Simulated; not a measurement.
# MoWO4: random occupations of a lattice, part 3 of 4

Aim: for MoWO4, see how the arrangement of the elements on one lattice changes energy, volume and gap.

DFT PBEsol, scalar-relativistic, plane waves, PAW. The steps go on from the part before.

## Step 7: More of the same log: elements placed on the rutile lattice with like neighbours

The log, continued:

```text
iter 1 solved again at ethr=6.42e-8 eV; its pass at ethr=3.10e-3 eV (dr2=1.00e-4 eV) is discarded
SCF iter   1: F=—  HF=-52197.173695 eV  |F-HF|=—  |Δ(HF+E_count)|=         —  Δρ=5.92e-4  dr2=7.28e-5  ethr=6.42e-8  ⟨swp⟩=4.1  Hψ=5752  notcnv=0
preconditioner: auto → LDOS  [metal: Δε(μ)=0.085 eV  Ē_g=10.837 eV  σ=0.100 eV  W_gap=0.45  n_scr=56 (ndim 8)  ℏωp=27.6 eV  f_vac=0.047  D(μ)=4.22/eV (n_scr^D=28)  β→1.0]
SCF iter   2: F=—  HF=-52197.174145 eV  |F-HF|=—  |Δ(HF+E_count)|=   4.50e-4  Δρ=5.17e-5  dr2=1.71e-6  ethr=4.67e-8  ⟨swp⟩=2.0  Hψ=1317  notcnv=0
SCF iter   3: F=—  HF=-52197.174249 eV  |F-HF|=—  |Δ(HF+E_count)|=   1.04e-4  Δρ=2.02e-5  dr2=6.17e-7  ethr=1.10e-9  ⟨swp⟩=2.0  Hψ=1369  notcnv=0
SCF iter   4: F=—  HF=-52197.174249 eV  |F-HF|=—  |Δ(HF+E_count)|=   1.50e-7  Δρ=5.82e-6  dr2=5.13e-8  ethr=3.96e-10  ⟨swp⟩=2.0  Hψ=1350  notcnv=0
SCF iter   5: F=-52197.174249 eV  HF=-52197.174249 eV  |F-HF|=2.64e-9  |Δ(HF+E_count)|=   1.03e-8  Δρ=1.46e-6  dr2=3.13e-9  ethr=4.15e-12  ⟨swp⟩=7.0  Hψ=3263  notcnv=0
SCF 8 converged in 5 iterations: F = -52197.174249 eV  dr2 = 3.13e-9
relax step   8: F+E_penalty+E_count = -52197.17424883 eV  Δ(F+E_penalty+E_count) = -2.683e-3 eV  max|allowed force component| = 2.693e-2 eV/Å  Δτ_max = 0.0000 Å  P = -0.062 GPa  Ω = 195.901 Å³  stress off target by 5.73e-1 GPa  SCF on the basis re-selected at this cell (its energy is not comparable with the rows above)  (5 SCF iters)
basis re-selected at this cell: Δ(F+E_penalty+E_count) = -2.683e-3 eV, ΔP = -0.070 GPa vs the last step (what re-selecting the basis moved, of the pressure what is left beyond the Pulay correction that the steps carried, after the strain that the cell walked since its last selection, with what the two solves' SCF thresholds leave and, on support functions, any second-order correction that the steps lacked; it is no measure of the basis error at this ecutwfc). This SCF's stress stands 5.73e-1 GPa from its target on what of the cell is left free (relax.cell.stress_tol is 3.00e-1 GPa) and its largest allowed force component is 2.69e-2 eV/Å (relax.f_tol is 4.00e-2 eV/Å): not within both, so this SCF does not close the relaxation
Crystal: 18 atoms, lattice volume = 195.826 Å³
Basis set: ecut = 420 eV, 3845 PW (Γ), exchange–correlation on 80×80×100 points (8 copies of the dense FFT grid, shifted against one another)
iter 1 solved again at ethr=2.95e-7 eV; its pass at ethr=3.10e-3 eV (dr2=4.61e-4 eV) is discarded
SCF iter   1: F=—  HF=-52197.175833 eV  |F-HF|=—  |Δ(HF+E_count)|=         —  Δρ=6.70e-4  dr2=5.71e-4  ethr=2.95e-7  ⟨swp⟩=3.0  Hψ=4029  notcnv=0
preconditioner: auto → LDOS  [metal: Δε(μ)=0.081 eV  Ē_g=10.838 eV  σ=0.100 eV  W_gap=0.42  n_scr=56 (ndim 8)  ℏωp=27.6 eV  f_vac=0.047  D(μ)=4.19/eV (n_scr^D=28)  β→1.0]
SCF iter   2: F=—  HF=-52197.175752 eV  |F-HF|=—  |Δ(HF+E_count)|=   8.15e-5  Δρ=2.65e-4  dr2=1.38e-4  ethr=2.95e-7  ⟨swp⟩=2.0  Hψ=1513  notcnv=0
SCF iter   3: F=—  HF=-52197.175716 eV  |F-HF|=—  |Δ(HF+E_count)|=   3.58e-5  Δρ=1.14e-4  dr2=2.99e-5  ethr=8.87e-8  ⟨swp⟩=2.0  Hψ=1432  notcnv=0
SCF iter   4: F=-52197.175711 eV  HF=-52197.175711 eV  |F-HF|=6.28e-7  |Δ(HF+E_count)|=   5.05e-6  Δρ=2.24e-5  dr2=7.85e-7  ethr=5.26e-10  ⟨swp⟩=6.9  Hψ=4210  notcnv=0
SCF 9 converged in 4 iterations: F = -52197.175711 eV  dr2 = 7.85e-7
relax step   9: F+E_penalty+E_count = -52197.17571052 eV  Δ(F+E_penalty+E_count) = -1.462e-3 eV  max|allowed force component| = 6.851e-3 eV/Å  Δτ_max = 0.0071 Å  P = +0.011 GPa  Ω = 195.826 Å³  energy of the carried Pulay correction = +3.885e-4 eV  (4 SCF iters, dr2 threshold 8.21e-7 eV, accepted)
iter 1 solved again at ethr=1.86e-8 eV; its pass at ethr=3.10e-3 eV (dr2=2.90e-5 eV) is discarded
SCF iter   1: F=—  HF=-52197.174913 eV  |F-HF|=—  |Δ(HF+E_count)|=         —  Δρ=3.65e-5  dr2=8.55e-7  ethr=1.86e-8  ⟨swp⟩=4.0  Hψ=6213  notcnv=0
preconditioner: auto → LDOS  [metal: Δε(μ)=0.080 eV  Ē_g=10.838 eV  σ=0.100 eV  W_gap=0.42  n_scr=56 (ndim 8)  ℏωp=27.6 eV  f_vac=0.047  D(μ)=4.19/eV (n_scr^D=28)  β→1.0]
SCF iter   2: F=—  HF=-52197.175023 eV  |F-HF|=—  |Δ(HF+E_count)|=   1.10e-4  Δρ=2.31e-5  dr2=9.06e-7  ethr=5.48e-10  ⟨swp⟩=2.0  Hψ=1529  notcnv=0
SCF iter   3: F=—  HF=-52197.175023 eV  |F-HF|=—  |Δ(HF+E_count)|=   2.07e-7  Δρ=7.32e-6  dr2=9.98e-8  ethr=5.48e-10  ⟨swp⟩=2.0  Hψ=1321  notcnv=0
SCF iter   4: F=-52197.175023 eV  HF=-52197.175023 eV  |F-HF|=1.35e-9  |Δ(HF+E_count)|=   2.15e-8  Δρ=8.95e-7  dr2=9.27e-10  ethr=4.15e-12  ⟨swp⟩=5.6  Hψ=3707  notcnv=0
SCF 10 converged in 4 iterations: F = -52197.175023 eV  dr2 = 9.27e-10
relax step  10: F+E_penalty+E_count = -52197.17502277 eV  Δ(F+E_penalty+E_count) = +6.878e-4 eV  max|allowed force component| = 6.808e-3 eV/Å  Δτ_max = 0.0000 Å  P = +0.007 GPa  Ω = 195.826 Å³  stress off target by 2.00e-2 GPa  SCF on the basis re-selected at this cell (its energy is not comparable with the rows above)  (4 SCF iters)
basis re-selected at this cell: Δ(F+E_penalty+E_count) = +6.878e-4 eV, ΔP = -0.004 GPa vs the last step (what re-selecting the basis moved, of the pressure what is left beyond the Pulay correction that the steps carried, after the strain that the cell walked since its last selection, with what the two solves' SCF thresholds leave and, on support functions, any second-order correction that the steps lacked; it is no measure of the basis error at this ecutwfc). This SCF's stress stands 2.00e-2 GPa from its target on what of the cell is left free (relax.cell.stress_tol is 3.00e-1 GPa) and its largest allowed force component is 6.81e-3 eV/Å (relax.f_tol is 4.00e-2 eV/Å): within both
SCF converged after 4 iterations
Free energy (F): -52197.175023 eV
Harris-Foulkes:  -52197.175023 eV  (|F-HF|=1.35e-9)
Internal energy: -52197.154062 eV  (E = F + TS)
E sigma→0 (E₀):  -52197.164543 eV
Entropy (-TS):   -0.020960 eV (-1.164 meV/atom)
Fermi energy:    13.813279 eV
--- Per-component energies (eV) ---
  E_band       = -926.859034
  E_kinetic    = 4772.417829
  E_local      = -9853.270796  (includes V_loc(G=0)·N_el)
  E_nonlocal   = 1017.538822
  E_hartree    = 3446.658276
  E_xc         = -2210.285156
  E_vxc        = -2514.438637  (∫ρ·V_xc dr)
  E_paw        = -36566.331016  (= ΣΔE_a)
  E_vpaw       = -1242.452802  (= ΣTr[D̂ρ^β])
  E_aug_tail   = 0.029640  (compensation charges beyond the density's cutoff)
  E_ewald      = -12805.628390
  E_core_change = 1.716729  (= ΣΔE_core)
  E_smearing   = -0.020960  (= −TS)
  E_closure    = -0.000000  (closes the sum)
  Σ components = -52197.175023   (vs F -52197.175023, Δ=0.00e0)
--- Forces (eV/Å), atoms counted from 1 ---
  atom   1  O     -0.00199422    -0.00060928    -0.00023162
  atom   2  O     -0.00212059     0.00076397     0.00045103
  atom   3  O     -0.00251381     0.00175686    -0.00084867
  atom   4  O      0.00103769     0.00261815     0.00068144
  atom   5  O      0.00237889    -0.00028681     0.00153958
  atom   6  O      0.00163071     0.00092035     0.00058915
  atom   7  O     -0.00558937     0.00337327    -0.00556331
  atom   8  O     -0.00437984     0.00470679     0.00010393
  atom   9  O     -0.00326839     0.00387046     0.00066181
  atom  10  O      0.00141055    -0.00126393     0.00403409
  atom  11  O      0.00194494    -0.00258186    -0.00230355
  atom  12  O      0.00389068    -0.00154516    -0.00043684
  atom  13  Mo    -0.00053609     0.00107079     0.00409982
  atom  14  Mo    -0.00131835     0.00056049     0.00388881
  atom  15  Mo    -0.00028035    -0.00103488     0.00278990
  atom  16  W      0.00143987    -0.00335535    -0.00332991
  atom  17  W      0.00146366    -0.00254100    -0.00327525
  atom  18  W      0.00680864    -0.00641239    -0.00285759
  max |Σ_I F_I| component: 1.05e-5 eV/Å
--- Stress (GPa, compression-positive) ---
       -0.006763       0.006429       0.005072
        0.006429       0.011871       0.002054
        0.005072       0.002054       0.017391
  P = ⅓ Tr σ = 0.0075 GPa (0.075 kbar)
--- Band table (eV; the first three rows and the last of 9) ---
  k-point 0: bands = ["-61.4563", "-61.4228", "-61.3891", "-48.2316", "-48.1716", "-48.1108", "-26.3002", "-25.9419", "-25.8908", "-25.8397", "-25.8178", "-25.7408", "-25.6474", "-25.5513", "-25.3020", "-22.8846", "-22.5069", "-22.4539", "-22.4344", "-22.4003", "-22.3846", "-22.3311", "-22.2244", "-21.8505", "-6.8856", "-6.1379", "-5.9726", "-5.7874", "-5.7121", "-5.7102", "-5.4836", "-5.3532", "-5.2238", "-5.1916", "-5.1083", "-5.0841", "4.8224", "5.3557", "5.6603", "5.7865", "5.8404", "5.9284", "6.1083", "6.2706", "6.3775", "6.4942", "6.8036", "7.0564", "7.3424", "7.4123", "7.4219", "7.5992", "7.6577", "7.6746", "8.1599", "8.2119", "8.9298", "8.9481", "8.9763", "9.0851", "9.2410", "9.3255", "9.4919", "9.6877", "9.8980", "9.9239", "10.1176", "10.3351", "10.3732", "10.4284", "10.6781", "11.1699", "11.6417", "11.9394", "13.4453", "13.5332", "13.5825", "13.6752", "13.7580", "13.9688", "14.3234", "14.6773", "14.8863", "15.1111", "15.1256", "15.1361", "16.1992", "16.5648", "17.1246", "17.2250", "17.2306", "17.4472", "18.3777", "18.4696", "18.7765", "18.7912"]
  k-point 1: bands = ["-61.4608", "-61.4095", "-61.3978", "-48.2398", "-48.1477", "-48.1266", "-26.1791", "-26.0122", "-25.9488", "-25.8710", "-25.8527", "-25.7529", "-25.6095", "-25.5759", "-25.2282", "-22.7578", "-22.5856", "-22.5169", "-22.4498", "-22.4331", "-22.4134", "-22.2889", "-22.2520", "-21.7744", "-6.6798", "-6.0328", "-5.9574", "-5.9279", "-5.9182", "-5.7229", "-5.5183", "-5.3270", "-5.2978", "-5.2413", "-5.1678", "-4.8974", "5.3491", "5.4716", "5.5737", "5.6300", "5.6690", "6.0576", "6.1065", "6.2184", "6.2948", "6.3912", "6.6841", "7.2375", "7.4429", "7.5290", "7.6780", "7.8051", "7.9148", "8.0483", "8.2965", "8.3647", "8.5896", "8.6788", "8.7359", "8.8127", "8.8775", "8.9209", "9.2809", "9.3178", "9.8263", "9.9621", "10.0246", "10.1470", "10.4006", "10.4070", "10.5069", "10.8828", "11.8147", "12.0784", "12.9212", "13.4760", "13.6240", "13.7099", "14.4297", "14.6094", "15.0992", "15.2556", "15.2688", "15.3793", "15.5894", "15.6314", "15.8303", "15.9916", "16.3925", "16.6212", "17.4009", "17.7778", "17.8241", "17.9385", "18.2849", "18.5725"]
  k-point 2: bands = ["-61.4476", "-61.4360", "-61.3844", "-48.2162", "-48.1954", "-48.1024", "-26.3644", "-25.9287", "-25.9113", "-25.8324", "-25.7166", "-25.6838", "-25.6186", "-25.5378", "-25.4385", "-22.9506", "-22.4955", "-22.4761", "-22.4102", "-22.3917", "-22.3718", "-22.2093", "-22.1774", "-21.9913", "-6.3891", "-6.2645", "-6.1036", "-5.9078", "-5.8697", "-5.7248", "-5.5573", "-5.5132", "-5.4233", "-5.1420", "-4.9299", "-4.8449", "5.4780", "5.6255", "5.6848", "5.6927", "5.7311", "5.7832", "5.8478", "6.0888", "6.4180", "6.7479", "6.8131", "6.9453", "7.0830", "7.4033", "7.4482", "7.5039", "7.7675", "8.0921", "8.6769", "8.7533", "8.8624", "8.8648", "8.8745", "9.0028", "9.1594", "9.2202", "9.2374", "9.3796", "9.4386", "9.4550", "9.9418", "10.1207", "10.1848", "10.2968", "10.4133", "10.9077", "12.6638", "12.7886", "12.8029", "12.8631", "12.9476", "13.3750", "13.6172", "14.5757", "14.7078", "14.9864", "15.0204", "15.1376", "15.3882", "15.7076", "16.0358", "16.6575", "17.1935", "17.5889", "17.7623", "17.7755", "17.8725", "18.1927", "18.3233", "18.5364"]
  k-point 8: bands = ["-61.4563", "-61.4228", "-61.3891", "-48.2316", "-48.1716", "-48.1108", "-26.3006", "-25.9427", "-25.8908", "-25.8391", "-25.8180", "-25.7407", "-25.6469", "-25.5509", "-25.3019", "-22.8848", "-22.5098", "-22.4546", "-22.4350", "-22.3989", "-22.3844", "-22.3311", "-22.2239", "-21.8504", "-6.4310", "-6.1593", "-6.0703", "-6.0405", "-5.8290", "-5.7128", "-5.5066", "-5.4647", "-5.2244", "-5.1574", "-5.1224", "-4.9850", "5.2914", "5.5189", "5.6155", "5.6846", "5.7844", "5.7938", "5.9145", "6.3835", "6.8250", "6.9830", "7.0547", "7.0885", "7.2121", "7.3519", "7.7273", "7.7909", "7.7915", "7.9166", "8.2351", "8.2725", "8.5632", "8.5725", "8.6573", "8.7950", "9.0884", "9.1620", "9.3606", "9.4083", "9.4834", "9.7160", "9.9134", "9.9835", "10.0117", "10.1807", "10.2314", "10.5224", "11.8641", "12.3394", "13.2463", "13.4345", "13.6421", "13.6598", "14.4757", "14.6384", "14.9300", "15.1044", "15.1473", "15.4602", "15.5082", "15.6172", "16.0148", "16.2777", "16.5753", "17.0920", "17.1367", "17.9415", "17.9912", "18.0930", "18.3984", "18.4790"]
--- Relaxed structure (8 steps of the walk, 7 accepted, 2 SCFs on fresh bases) ---
  F+E_penalty+E_count = -52197.17502277 eV   max|allowed force component| = 6.808e-3 eV/Å   (the final SCF, on the basis selected at the relaxed cell)
  cell:  # Å, volume = 195.8258 Å³
    - [0.008359941642802916, -4.923256190575394, 2.692938809847366]
    - [-4.9246333692200155, 0.008306774215265475, 2.692857013804948]
    - [-4.915673294993078, -4.914189781493381, -2.6918519368632663]
  atoms:
    - { symbol: O, position: [0.23996000048991084, 0.23975002354932023, 0.47968398580174476] }
    - { symbol: O, position: [0.5732844593796997, 0.5730691246057829, 0.14636574008501513] }
    - { symbol: O, position: [0.9066742908251364, 0.906377836353979, 0.8130196282108222] }
    - { symbol: O, position: [0.09215154196859818, 0.09238027059616544, 0.18594273110762996] }
    - { symbol: O, position: [0.425389514270516, 0.4257929816665071, 0.8526121007194468] }
    - { symbol: O, position: [0.7587671196864417, 0.7591105294719658, 0.5192678913040536] }
    - { symbol: O, position: [0.6168267049054077, 0.04872753852022729, 0.16593888962581724] }
    - { symbol: O, position: [0.9501038472022262, 0.38200450446508205, 0.8326899056204975] }
    - { symbol: O, position: [0.2834290400559556, 0.7153612511601618, 0.49935627414171624] }
    - { symbol: O, position: [0.04865451971317303, 0.6168629634889873, 0.16623845088858286] }
    - { symbol: O, position: [0.38205308927613896, 0.9502718470698678, 0.8328299635908145] }
    - { symbol: O, position: [0.7153630290774731, 0.28360860863551485, 0.49954667501389377] }
    - { symbol: Mo, position: [0.3326677621110907, 0.33274660455163735, 0.16616280320250987] }
    - { symbol: Mo, position: [0.6659992576845762, 0.6660816899459665, 0.8328285191977398] }
    - { symbol: Mo, position: [0.999336083591593, -0.0005772294087863505, 0.4994945700385266] }
    - { symbol: W, position: [0.33271741169203595, 0.3328253367899062, 0.6660958066092874] }
    - { symbol: W, position: [0.6660554027391307, 0.6661554176592441, 0.33276406594794733] }
    - { symbol: W, position: [0.9993787211308967, 0.9994951990784697, -0.0005651974060429943] }
```

Wall time 38 s (4 threads of Intel Xeon 6975P-C (Granite Rapids), shared host); peak memory 0.78 GiB.

Relaxation path:

| step | energy from step 1 (eV/cell) | largest force component (eV/Å) | pressure (GPa) | volume (Å³) |
| --- | --- | --- | --- | --- |
| 1 | 0.0000 | 1.9839 | -14.15 | 212.72 |
| 2 | -2.4071 | 1.3627 | -3.36 | 201.94 |
| 3 | -4.0694 | 0.3451 | -0.60 | 197.74 |
| 4 | -4.3560 | 0.4326 | 1.32 | 194.59 |
| 5 | -4.4544 | 0.0362 | 0.24 | 195.74 |
| 6x | -4.4462 | 0.1401 | -0.03 | 195.95 |
| 7 | -4.4539 | 0.0269 | 0.01 | 195.90 |
| 8 | -4.4566 | 0.0269 | -0.06 | 195.90 |
| 9 | -4.4581 | 0.0069 | 0.01 | 195.83 |
| 10 | -4.4574 | 0.0068 | 0.01 | 195.83 |

Step 1 is the start. Steps 8, 10 repeat the geometry before on a plane-wave basis chosen anew for that cell, so the energy can jump there without any move; the table keeps such jumps. 1 step was tried and not accepted (marked x).

| input's cell | before | after | change |
| --- | --- | --- | --- |
| a (Å) | 5.699 | 5.612 | -1.5 % |
| b (Å) | 5.699 | 5.613 | -1.5 % |
| c (Å) | 7.437 | 7.454 | +0.2 % |
| α (°) | 71.87 | 66.15 | -5.73° |
| β (°) | 71.87 | 66.16 | -5.71° |
| γ (°) | 72.72 | 76.84 | +4.12° |
| volume (Å³/atom) | 11.82 | 10.88 | -7.9 % |

The atom that moved most is O1, by 0.24 Å, apart from the change of the cell.

[end of part 3 of 4]
